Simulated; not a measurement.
**BNH6 (SMILES [BH3-][NH3+]): B3LYP/6-31G(d) (spherical functions)**

Aim: the electronic atomisation energy of BNH6 at B3LYP/6-31G* (spherical functions), from 4 runs. 

Program for the calculation: unnamed code.

51 further runs of the same task are left out: 51 set aside as unsound or not needed.

## Step 1: The system as given

BNH6: 8 atoms, total charge 0, spin state singlet. SMILES: `[BH3-][NH3+]`. The shape is that of a PBE0-D4/def2-TZVP optimisation.

Bond lengths: B1–N2 1.639 Å, B1–H3 1.212 Å, B1–H4 1.212 Å, B1–H5 1.212 Å, N2–H6 1.015 Å, N2–H7 1.015 Å, N2–H8 1.015 Å. Some angles: B1–N2–H6 110.9°, B1–N2–H7 110.9°, B1–N2–H8 110.9°, N2–B1–H3 105.3°, N2–B1–H4 105.3°, N2–B1–H5 105.3°, H6–N2–H7 108.0°, H6–N2–H8 108.0°, H7–N2–H8 108.0°, H3–B1–H4 113.3°.

## Step 2: The energy at B3LYP/6-31G(d) (spherical functions)

Contents of run.yaml:

```yaml
crystal:
  periodic: [false, false, false]
  atoms:
    - {symbol: B, position_ang: [-0.191300, 0.250800, -0.775400]}
    - {symbol: "N", position_ang: [0.206500, -0.255100, 0.731700]}
    - {symbol: H, position_ang: [-0.078200, -0.728400, -1.481000]}
    - {symbol: H, position_ang: [-1.332600, 0.649700, -0.687200]}
    - {symbol: H, position_ang: [0.604400, 1.126600, -1.038400]}
    - {symbol: H, position_ang: [0.140800, 0.507000, 1.398700]}
    - {symbol: H, position_ang: [1.156600, -0.611300, 0.755300]}
    - {symbol: H, position_ang: [-0.414000, -0.996500, 1.040500]}
basis:
  gaussian:
    orbitals: 6-31G_st_-spherical.json
output: {orbitals: {seedname: orbitals}}
accuracy: high
hamiltonian:
  xc: {name: B3LYP}
```

The basis set 6-31G* is read from a file made from the Basis Set Exchange's data (not shown).

The run is started by

```
$ dft run run.yaml --threads 1 --pin off --max-ram 3480MiB --events-out events.jsonl --progress --plain --runs-dir runs
```

Log:

```text
Warning: RAYON_NUM_THREADS=1 ignored (pool sized by the plan → 1); use --threads N
Functional definition: B3LYP
  name "B3LYP"
  parameter a0 = 0.2
  parameter ax = 0.72
  parameter ac = 0.81
  exchange = (1 - a0 - ax)*slater_x + ax*b88_x + a0*exact_x
  correlation = (1 - ac)*vwn_rpa_c + ac*lyp_c
1000 factors; integrals over basis functions are off by at most 2.7e-9 eV
mean field evaluation 1: about -2260.1650 eV, gradient 4.2e1 eV
mean field evaluation 2: about -2258.8864 eV, gradient 5.0e1 eV
mean field evaluation 4: about -2264.2972 eV, gradient 1.1e0 eV
mean field evaluation 8: about -2264.2949 eV, gradient 2.3e-3 eV
mean field evaluation 16: about -2264.2949 eV, gradient 6.3e-8 eV
mean field -2264.29487754 eV, -83.2113019556 hartree, gradient 6.3e-8 eV, S^2 0.000000; 0 other end points of the search recorded, 0 dependent functions left out
reference -2264.29490948 eV, -83.2113031293 hartree; 9, 9 occupied and 31, 31 virtual orbitals, 1000 factors
Total energy: -2264.29490948 eV, -83.2113031293 hartree
```

Run time: 2 s. Hardware: 1 thread of Arm Neoverse V2, shared host; peak memory 0.11 GiB.

## Step 3: The B atom at the same level

Contents of run.yaml:

```yaml
crystal:
  periodic: [false, false, false]
  atoms:
    - {symbol: B, position_ang: [0.000000, 0.000000, 0.000000]}
basis:
  gaussian:
    orbitals: 6-31G_st_-spherical.json
magnetization:
  spin_polarized: true
  initial_magnetization: 1
hamiltonian:
  xc: {name: B3LYP}
accuracy: high
```

The basis set 6-31G* is read from a file made from the Basis Set Exchange's data (not shown).

Run the same way, it converges to -24.65384 Eh (log not shown).

## Step 4: The H atom

Contents of input.yaml:

```yaml
basis:
  gaussian:
    orbitals: "6-31G*"
crystal:
  periodic: [false, false, false]
  atoms:
    - symbol: H
      position_ang: [0.000000, 0.000000, 0.000000]
magnetization:
  spin_polarized: true
  initial_magnetization: 1
hamiltonian:
  xc: {name: B3LYP}
accuracy: high
```

Run the same way, it converges to -0.50027 Eh (log not shown).

## Step 5: The N atom

Contents of job.yaml:

```yaml
crystal:
  periodic: [false, false, false]
  atoms:
    - symbol: "N"
      position_ang: [0.000000, 0.000000, 0.000000]
basis:
  gaussian:
    orbitals: 6-31G_st_-spherical.json
magnetization:
  spin_polarized: true
  initial_magnetization: 3
hamiltonian:
  xc: {name: B3LYP}
accuracy: high
```

The basis set 6-31G* is read from a file made from the Basis Set Exchange's data (not shown).

Run the same way, it converges to -54.58288 Eh (log not shown).

## Step 6: Results

Level: B3LYP/6-31G* (spherical functions).

| quantity | value |
| --- | --- |
| molecule: total energy | -83.21130 Eh |
| molecule: HOMO energy | -7.22 eV |
| molecule: LUMO energy | 0.80 eV |
| molecule: HOMO–LUMO gap | 8.03 eV |
| B atom: total energy | -24.65384 Eh |
| B atom: ⟨S²⟩ | 0.752 |
| H atom: total energy | -0.50027 Eh |
| H atom: ⟨S²⟩ | 0.750 |
| N atom: total energy | -54.58288 Eh |
| N atom: ⟨S²⟩ | 3.752 |
| electronic atomisation energy | 26.475 eV |

**Reading.** Taking the molecule apart into free atoms costs 26.48 eV (2554 kJ/mol), before zero-point energy and without spin-orbit coupling.
